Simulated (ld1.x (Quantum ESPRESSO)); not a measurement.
# A TM potential for tin, from input to tests

Task: generate the file, and judge it by its errors in other configurations, its logarithmic derivatives, its ghosts and its cutoff.

The numbers are computed with ld1.x (Quantum ESPRESSO) 7.5 (LDA (PW92), scalar-relativistic, spin-unpolarised reference atom).

## 1. The atom and the settings

The settings as typed:

```json
{"element": "tin (Sn, Z = 50)", "type": "norm-conserving Troullier–Martins (Kleinman–Bylander form)", "frozen core": "[Kr] 4d10", "valence charge": "4", "reference configuration": "5s2 5p2", "partial waves": "5p (bound): rc 2.30 bohr; 5d channel at -0.2 Ry: rc 2.30 bohr; 5s (bound): rc 1.50 bohr", "local potential": "the s channel", "core correction": "Bessel-smoothed model core inside 1.55 bohr"}
```

## 2. Generation

The input, Sn.in:

```
 &input
   title='Sn', zed=50., rel=1, dft='PW', iswitch=3,
   config='[Kr] 4d10 5s2 5p2 5d-2',
   nld=3, rlderiv=2.50, eminld=-3.0, emaxld=5.0, deld=0.02
 /
 &inputp
   pseudotype=2, tm=.true., lloc=0,
   nlcc=.true., new_core_ps=.true., rcore=1.55,
   file_pseudopw='Sn.UPF', file_wfcaegen='ae.wfc', file_wfcncgen='nc.wfc', file_beta='beta', file_chi='chi'
 /
3
5P  2  1   2.00   0.00  2.30  2.30  0.0
5D  3  2  -2.00  -0.20  2.30  2.30  0.0
5S  1  0   2.00   0.00  1.50  1.50  0.0
 &test
   configts(1)='5s2 5p2'
 /
```

Started as:

```console
$ ld1.x < Sn.in > Sn.out
```

The output, Sn.out (without the banner and most projector matrices):

```text
     Program LD1 v.7.5
     --------------------------- All-electron run ----------------------------

     Sn
     scalar relativistic calculation

     atomic number is 50.00
     dft =PW   lsd =0 sic =0 latt =0  beta=0.20 tr2=1.0E-14
     Exchange-correlation= PW
                           (   1   4   0   0   0   0   0)
     mesh =1243 r(mesh) = 100.78374 a.u. xmin = -7.00 dx = 0.01250
     1 Ry =  13.60569312 eV, c = 137.03599908

     n l     nl                  e(Ry)          e(Ha)          e(eV)
     1 0     1S 1( 2.00)     -2130.0013     -1065.0006    -28980.1438
     2 0     2S 1( 2.00)      -321.6207      -160.8104     -4375.8727
     2 1     2P 1( 6.00)      -288.8957      -144.4479     -3930.6266
     3 0     3S 1( 2.00)       -62.0248       -31.0124      -843.8910
     3 1     3P 1( 6.00)       -51.3300       -25.6650      -698.3808
     4 0     4S 1( 2.00)        -9.8236        -4.9118      -133.6574
     4 1     4P 1( 6.00)        -6.5827        -3.2914       -89.5628
     3 2     3D 1(10.00)       -34.8155       -17.4077      -473.6889
     4 2     4D 1(10.00)        -1.9039        -0.9520       -25.9040
     5 0     5S 1( 2.00)        -0.7946        -0.3973       -10.8106
     5 1     5P 1( 2.00)        -0.2843        -0.1421        -3.8677

     final scf error:  7.7E-15 reached in  29 iterations

     Etot =  -12343.733368 Ry,   -6171.866684 Ha, -167945.048200 eV

     Ekin =   12884.596380 Ry,    6442.298190 Ha,  175303.864366 eV
     Encl =  -29860.120378 Ry,  -14930.060189 Ha, -406267.634484 eV
     Eh   =    4950.550539 Ry,    2475.275270 Ha,   67355.671425 eV
     Exc  =    -318.759909 Ry,    -159.379955 Ha,   -4336.949507 eV

     normalization and overlap integrals

     s(1S/1S) =  1.000000  <r> =   0.0291  <r2> =    0.0011  r(max) =   0.0188
     s(2S/2S) =  1.000000  <r> =   0.1256  <r2> =    0.0186  r(max) =   0.1068
     s(2P/2P) =  1.000000  <r> =   0.1096  <r2> =    0.0147  r(max) =   0.0853
     s(3S/3S) =  1.000000  <r> =   0.3399  <r2> =    0.1321  r(max) =   0.3090
     s(3P/3P) =  1.000000  <r> =   0.3381  <r2> =    0.1327  r(max) =   0.3013
     s(4S/4S) =  1.000000  <r> =   0.8183  <r2> =    0.7583  r(max) =   0.7412
     s(4P/4P) =  1.000000  <r> =   0.8858  <r2> =    0.8977  r(max) =   0.7890
     s(3D/3D) =  1.000000  <r> =   0.3148  <r2> =    0.1177  r(max) =   0.2498
     s(4D/4D) =  1.000000  <r> =   1.1010  <r2> =    1.4446  r(max) =   0.8829
     s(5S/5S) =  1.000000  <r> =   2.3833  <r2> =    6.4960  r(max) =   2.0147
     s(5P/5P) =  1.000000  <r> =   3.2214  <r2> =   12.1613  r(max) =   2.5548

     ------------------------ End of All-electron run ------------------------

     --------------------- Generating NC pseudopotential ---------------------

      Generating local pot.: lloc=0, matching radius rcloc =   1.5000

      Computing core charge for nlcc:

       r > 1.57 : true rho core
      Core charge pseudized with two Bessel functions
      Integrated core pseudo-charge :  16.88

      Wfc   5P  rcut= 2.312  Using Troullier-Martins method

      Wfc   5D  rcut= 2.312  Using Troullier-Martins method

     ------------------- End of pseudopotential generation -------------------

     [... the all-electron block is printed once more ...]


     Computing logarithmic derivative in   2.50740
     Computing logarithmic derivative in   2.50740
     Computing the partial wave expansion
       no projector for channel:   0
     R is outside the sphere for l=    1 j= 0.00
     R is outside the sphere for l=    2 j= 0.00

     ---------------------- Testing the pseudopotential ----------------------

     Sn
     scalar relativistic calculation

     atomic number is 50.00   valence charge is  4.00
     dft =PW   lsd =0 sic =0 latt =0  beta=0.20 tr2=1.0E-14
     mesh =1243 r(mesh) = 100.78374 xmin = -7.00 dx = 0.01250

     n l     nl             e AE (Ry)        e PS (Ry)    De AE-PS (Ry)
     1 0     5S   1( 2.00)       -0.79456       -0.79456       -0.00001
     2 1     5P   1( 2.00)       -0.28427       -0.28427       -0.00000

     eps = 2.7E-15  iter = 14

     Etot =  -12343.733368 Ry,   -6171.866684 Ha, -167945.048200 eV
     Etotps =   -36.492182 Ry,     -18.246091 Ha,    -496.501426 eV

     Ekin =       2.312850 Ry,       1.156425 Ha,      31.467931 eV
     Encl =     -11.933526 Ry,      -5.966763 Ha,    -162.363896 eV
     Ehrt =       5.182482 Ry,       2.591241 Ha,      70.511266 eV
     Ecxc =     -32.122929 Ry,     -16.061464 Ha,    -437.054711 eV
     (Ecc =     -29.479055 Ry,     -14.739527 Ha,    -401.082975 eV)
     Epseu=       0.068941 Ry,       0.034470 Ha,       0.937983 eV

     ---------------------- End of pseudopotential test ----------------------
```

Wall time 1.5 s (1 thread of Neoverse-V2, shared host). This counts the later configuration tests of the new file too.

All-electron and pseudo partial waves u(r) = r·R(r), from the program's wave files:

```csv
r (bohr),5s AE,5s PS,5p AE,5p PS
0.115,-0.1017,0.0777,-0.0325,0.0019
0.230,0.2216,0.1438,0.1609,0.0077
0.345,0.1070,0.1893,0.0765,0.0174
0.460,-0.1636,0.2112,-0.1000,0.0313
0.575,-0.3305,0.2142,-0.2231,0.0496
0.690,-0.3455,0.2088,-0.2595,0.0725
0.805,-0.2491,0.2065,-0.2251,0.1005
0.920,-0.0952,0.2173,-0.1470,0.1337
1.035,0.0755,0.2493,-0.0481,0.1720
1.150,0.2383,0.3092,0.0562,0.2153
1.265,0.3804,0.3971,0.1566,0.2626
1.380,0.4968,0.4979,0.2480,0.3128
1.495,0.5871,0.5871,0.3282,0.3639
1.610,0.6530,0.6530,0.3965,0.4138
1.725,0.6975,0.6975,0.4531,0.4603
1.840,0.7239,0.7239,0.4990,0.5013
1.955,0.7352,0.7352,0.5350,0.5356
2.070,0.7345,0.7345,0.5624,0.5625
2.185,0.7241,0.7241,0.5821,0.5821
2.300,0.7063,0.7063,0.5951,0.5951
2.415,0.6830,0.6830,0.6025,0.6025
2.530,0.6557,0.6557,0.6050,0.6050
2.645,0.6256,0.6256,0.6034,0.6034
2.760,0.5938,0.5938,0.5984,0.5984
2.875,0.5611,0.5611,0.5904,0.5904
2.990,0.5281,0.5281,0.5801,0.5801
```

## 3. Testing the new file in other configurations

The input, Sn.test.in:

```
 &input
   title='Sn', zed=50., rel=1, dft='PW', iswitch=2,
   config='[Kr] 4d10 5s2 5p2 5d-2'
 /
 &test
   file_pseudo='Sn.UPF', nconf=10,
   configts(1)='5s2 5p2',
   configts(2)='5s2 5p1',
   configts(3)='5s2 5p0',
   configts(4)='5s1 5p0',
   configts(5)='5s0 5p4',
   configts(6)='5s1 5p3',
   configts(7)='5s2 5p2.3',
   configts(8)='5s1 5p2',
   configts(9)='5s2 5p2', lsdts(9)=1,
   configts(10)='5s2 5p1', lsdts(10)=1
 /
```

Started as:

```console
$ ld1.x < Sn.test.in > Sn.test.out
```

Sn.test.out, the pseudopotential blocks:

```text
     ---------------------- Testing the pseudopotential ----------------------

     Sn
     scalar relativistic calculation

     atomic number is 50.00   valence charge is  4.00
     dft =PW   lsd =0 sic =0 latt =0  beta=0.20 tr2=1.0E-14
     mesh =1243 r(mesh) = 100.78374 xmin = -7.00 dx = 0.01250

     n l     nl             e AE (Ry)        e PS (Ry)    De AE-PS (Ry)
     1 0     5S   1( 2.00)       -0.79456       -0.79456       -0.00001
     2 1     5P   1( 2.00)       -0.28427       -0.28427       -0.00000

     eps = 2.9E-15  iter = 14

     Etot =  -12343.733368 Ry,   -6171.866684 Ha, -167945.048200 eV
     Etotps =   -36.492182 Ry,     -18.246091 Ha,    -496.501426 eV

     Ekin =       2.312850 Ry,       1.156425 Ha,      31.467931 eV
     Encl =     -11.933526 Ry,      -5.966763 Ha,    -162.363896 eV
     Ehrt =       5.182482 Ry,       2.591241 Ha,      70.511266 eV
     Ecxc =     -32.122929 Ry,     -16.061464 Ha,    -437.054711 eV
     (Ecc =     -29.479055 Ry,     -14.739527 Ha,    -401.082975 eV)
     Epseu=       0.068941 Ry,       0.034470 Ha,       0.937983 eV

     ---------------------- End of pseudopotential test ----------------------

     ---------------------- Testing the pseudopotential ----------------------

     Sn
     [...]
     n l     nl             e AE (Ry)        e PS (Ry)    De AE-PS (Ry)
     1 0     5S   1( 2.00)       -1.33455       -1.33656        0.00201
     2 1     5P   1( 1.00)       -0.77314       -0.77444        0.00130

     eps = 2.9E-15  iter =  9

     Etot =  -12343.212111 Ry,   -6171.606055 Ha, -167937.956130 eV
     Etotps =   -35.970333 Ry,     -17.985166 Ha,    -489.401311 eV
     dEtot_ae =       0.521258 Ry
     dEtot_ps =       0.521849 Ry,   Delta E=      -0.000591 Ry

     [...]
     ---------------------- End of pseudopotential test ----------------------

     ---------------------- Testing the pseudopotential ----------------------

     Sn
     [...]
     n l     nl             e AE (Ry)        e PS (Ry)    De AE-PS (Ry)
     1 0     5S   1( 2.00)       -1.94992       -1.95794        0.00802  !
     2 1     5P   1( 0.00)       -1.33233       -1.33817        0.00584  !

     eps = 5.6E-17  iter =  9

     Etot =  -12342.164169 Ry,   -6171.082085 Ha, -167923.698163 eV
     Etotps =   -34.918940 Ry,     -17.459470 Ha,    -475.096385 eV
     dEtot_ae =       1.569199 Ry
     dEtot_ps =       1.573242 Ry,   Delta E=      -0.004043 Ry

     [...]
     ---------------------- End of pseudopotential test ----------------------

     ---------------------- Testing the pseudopotential ----------------------

     Sn
     [...]
     n l     nl             e AE (Ry)        e PS (Ry)    De AE-PS (Ry)
     1 0     5S   1( 1.00)       -2.67939       -2.71050        0.03111  !
     2 1     5P   1( 0.00)       -1.99568       -2.01602        0.02033  !

     eps = 2.6E-16  iter =  7

     Etot =  -12339.852864 Ry,   -6169.926432 Ha, -167892.251247 eV
     Etotps =   -32.589254 Ry,     -16.294627 Ha,    -443.399388 eV
     dEtot_ae =       3.880504 Ry
     dEtot_ps =       3.902928 Ry,   Delta E=      -0.022423 Ry

     [...]
     ---------------------- End of pseudopotential test ----------------------

     ---------------------- Testing the pseudopotential ----------------------

     Sn
     [...]
     n l     nl             e AE (Ry)        e PS (Ry)    De AE-PS (Ry)
     1 0     5S   1( 0.00)       -0.91711       -0.92642        0.00932  !
     2 1     5P   1( 4.00)       -0.36979       -0.37140        0.00161

     eps = 3.6E-17  iter =  7

     Etot =  -12342.674646 Ry,   -6171.337323 Ha, -167930.643550 eV
     Etotps =   -35.426617 Ry,     -17.713309 Ha,    -482.003681 eV
     dEtot_ae =       1.058722 Ry
     dEtot_ps =       1.065565 Ry,   Delta E=      -0.006842 Ry

     [...]
     ---------------------- End of pseudopotential test ----------------------

     ---------------------- Testing the pseudopotential ----------------------

     Sn
     [...]
     n l     nl             e AE (Ry)        e PS (Ry)    De AE-PS (Ry)
     1 0     5S   1( 1.00)       -0.85883       -0.86253        0.00370
     2 1     5P   1( 3.00)       -0.32914       -0.32968        0.00054

     eps = 4.6E-15  iter = 12

     Etot =  -12343.213250 Ry,   -6171.606625 Ha, -167937.971636 eV
     Etotps =   -35.970544 Ry,     -17.985272 Ha,    -489.404182 eV
     dEtot_ae =       0.520118 Ry
     dEtot_ps =       0.521638 Ry,   Delta E=      -0.001520 Ry

     [...]
     ---------------------- End of pseudopotential test ----------------------

     ---------------------- Testing the pseudopotential ----------------------

     Sn
     [...]
     n l     nl             e AE (Ry)        e PS (Ry)    De AE-PS (Ry)
     1 0     5S   1( 2.00)       -0.65411       -0.65397       -0.00014
     2 1     5P   1( 2.30)       -0.15755       -0.15749       -0.00006

     eps = 4.5E-15  iter = 20

     Etot =  -12343.799333 Ry,   -6171.899667 Ha, -167945.945698 eV
     Etotps =   -36.558156 Ry,     -18.279078 Ha,    -497.399054 eV
     dEtot_ae =      -0.065965 Ry
     dEtot_ps =      -0.065974 Ry,   Delta E=       0.000010 Ry

     [...]
     ---------------------- End of pseudopotential test ----------------------

     ---------------------- Testing the pseudopotential ----------------------

     Sn
     [...]
     n l     nl             e AE (Ry)        e PS (Ry)    De AE-PS (Ry)
     1 0     5S   1( 1.00)       -1.40024       -1.40747        0.00723  !
     2 1     5P   1( 2.00)       -0.82438       -0.82715        0.00277

     eps = 7.9E-16  iter =  9

     Etot =  -12342.643487 Ry,   -6171.321744 Ha, -167930.219613 eV
     Etotps =   -35.399200 Ry,     -17.699600 Ha,    -481.630656 eV
     dEtot_ae =       1.089881 Ry
     dEtot_ps =       1.092981 Ry,   Delta E=      -0.003100 Ry

     [...]
     ---------------------- End of pseudopotential test ----------------------

     ---------------------- Testing the pseudopotential ----------------------

     Sn
     [...]
     n l     nl             e AE (Ry)        e PS (Ry)    De AE-PS (Ry)
     1 0     5S   1( 1.00)       -0.82020       -0.82005       -0.00015
     2 1     5P   1( 2.00)       -0.31145       -0.31138       -0.00007
     1 0     5S   2( 1.00)       -0.74664       -0.74709        0.00045
     2 1     5P   2( 0.00)       -0.23554       -0.23581        0.00027

     eps = 2.1E-15  iter = 14

     Etot =  -12343.770808 Ry,   -6171.885404 Ha, -167945.557595 eV
     Etotps =   -36.529469 Ry,     -18.264735 Ha,    -497.008745 eV
     dEtot_ae =      -0.037440 Ry
     dEtot_ps =      -0.037287 Ry,   Delta E=      -0.000153 Ry

     [...]
     ---------------------- End of pseudopotential test ----------------------

     ---------------------- Testing the pseudopotential ----------------------

     Sn
     [...]
     n l     nl             e AE (Ry)        e PS (Ry)    De AE-PS (Ry)
     1 0     5S   1( 1.00)       -1.35442       -1.35626        0.00184
     2 1     5P   1( 1.00)       -0.79429       -0.79550        0.00121
     1 0     5S   2( 1.00)       -1.30870       -1.31109        0.00238
     2 1     5P   2( 0.00)       -0.74528       -0.74684        0.00156

     eps = 3.6E-15  iter =  9

     Etot =  -12343.224251 Ry,   -6171.612126 Ha, -167938.121311 eV
     Etotps =   -35.982391 Ry,     -17.991196 Ha,    -489.565374 eV
     dEtot_ae =       0.509117 Ry
     dEtot_ps =       0.509790 Ry,   Delta E=      -0.000673 Ry

     [...]
     ---------------------- End of pseudopotential test ----------------------
```

Excitation and ionisation energies from 5s2 5p2, with the error of the potential. Spin-polarised rows fill open shells by Hund's rule and count from the unpolarised reference.

```csv
valence configuration,charge,ΔE all-electron (eV),error AE − PS (meV)
5s2 5p1,+1,7.092,-8.0
5s2 5p0,+2,21.350,-55
5s1 5p0,+3,52.797,-305
5s0 5p4,0,14.405,-93
5s1 5p3,0,7.077,-21
5s2 5p2.3,-0.3,-0.897,+0.1
5s1 5p2,+1,14.829,-42
5s2 5p2 (spin-polarised),0,-0.509,-2.1
5s2 5p1 (spin-polarised),+1,6.927,-9.2
```

## 4. Does it scatter like the atom?

Taken from the files of the generation run. The phase is arctan(r·u′/u) with u = r·R, unwrapped, with energies in Ry. A pole is an energy at which the radial function vanishes at the test radius. The pseudo phase is shifted by a multiple of π to meet the all-electron one at the reference energy. Levels narrower than the energy grid can be missing from the poles. The last column is the largest difference on the grid between −1 and +1 Ry.

| channel | radius (bohr) | reference (Ry) | poles AE | poles PS | window around the reference with phases within 0.05 rad (Ry) | largest difference near zero (rad) |
| --- | --- | --- | --- | --- | --- | --- |
| s | 2.51 | -0.79 | 0.88 | 0.66, 2.76 | below 0.9 | 0.041 |
| p | 2.51 | -0.28 | 2.23 | 2.21 | the whole range | 0.002 |
| d | 2.51 | -0.20 | -1.80, 4.66 | 3.74 | -1.4 to 0.6 | 0.102 |

Phases (rad) along the scan:

```csv
E (Ry),d AE,d PS,s AE,s PS
-3.00,1.317,-1.726,1.252,1.249
-2.52,1.262,-1.753,1.188,1.184
-2.04,0.674,-1.778,1.072,1.066
-1.56,-1.731,-1.806,0.798,0.790
-1.08,-1.821,-1.841,-0.053,-0.057
-0.60,-1.885,-1.889,-1.028,-1.029
-0.12,-1.964,-1.964,-1.353,-1.361
0.36,-2.089,-2.103,-1.489,-1.508
0.84,-2.337,-2.439,-1.566,-1.607
1.32,-2.924,-3.365,-1.621,-1.734
1.80,-3.797,-4.179,-1.667,-2.834
2.28,-4.256,-4.464,-1.712,-4.591
2.76,-4.455,-4.590,-1.762,-4.713
3.24,-4.561,-4.662,-1.827,-4.771
3.72,-4.628,-4.710,-1.925,-4.816
4.20,-4.676,-4.748,-2.100,-4.859
4.68,-4.714,-4.780,-2.501,-4.910
```

## 5. Cutoff and ghost test in a Bessel basis

A separate test, outside the generator: the pseudo-atom's Hamiltonian at the reference potential is diagonalised in spherical Bessel functions j_l(qr) that vanish at 20 bohr, with q² up to the cutoff.

All-electron valence levels (Ry): 5p -0.2843, 5s -0.7946. The lowest levels of each channel (Ry) by cutoff; the last column sums, over occupied levels, occupation times the distance from the level at 400 Ry. A positive value is a state of the box, at any cutoff.

```csv
cutoff (Ry),p #1,d #1,s #1,f #1,Σ f·Δε (mRy)
8,-0.2761,0.0422,-0.6971,0.1068,211.2
18,-0.2840,0.0253,-0.7278,0.1068,134.1
35,-0.2843,-2.8903,-0.7899,0.1068,9.4
55,-0.2843,-3.9897,-0.7923,0.1068,4.5
90,-0.2843,-4.1098,-0.7936,0.1068,2.0
110,-0.2843,-4.1104,-0.7941,0.1068,1.0
140,-0.2843,-4.1125,-0.7943,0.1068,0.6
400,-0.2843,-4.1148,-0.7945,0.1068,0.0
```

The sum stays within 10 mRy from 35 Ry and within 1 mRy from 110 Ry. The sum leaves out empty levels, which can need more. Ghost test: ghost state, bound below the all-electron valence or empty levels of the same l: d at -56.0 eV.

## 6. Outcome

| quantity | value |
| --- | --- |
| cutoffs for 10 and 1 mRy, occupied levels | 35 Ry and 110 Ry |
| bound ghosts | d at -55.99 eV |
| largest test error (AE − PS), unpolarised tests | -305 meV, for 5s1 5p0 |
| largest phase difference near zero energy, channels read | 0.102 rad |

**Reading.** It has a bound ghost (d), a state that the atom doesn't have, and that rules the file out. By total energies transferability is poor: the largest error is 305 meV on 52.8 eV, for 5s1 5p0. That test lies far up in energy; among those under 40 eV, nearer to bonding, the largest error is 93 meV. It counts as soft on the atom at that tolerance, with 35 Ry needed at the looser tolerance. The tighter tolerance needs 110 Ry, and converged work needs a cutoff nearer that. The slowest level is 5s: taken alone it needs 90 Ry to come within 1 mRy, against 15 Ry for 5p. Of the channels read, d scatters worst near zero energy, by up to 0.10 rad. These are tests on the free atom; a crystal test is still owed.
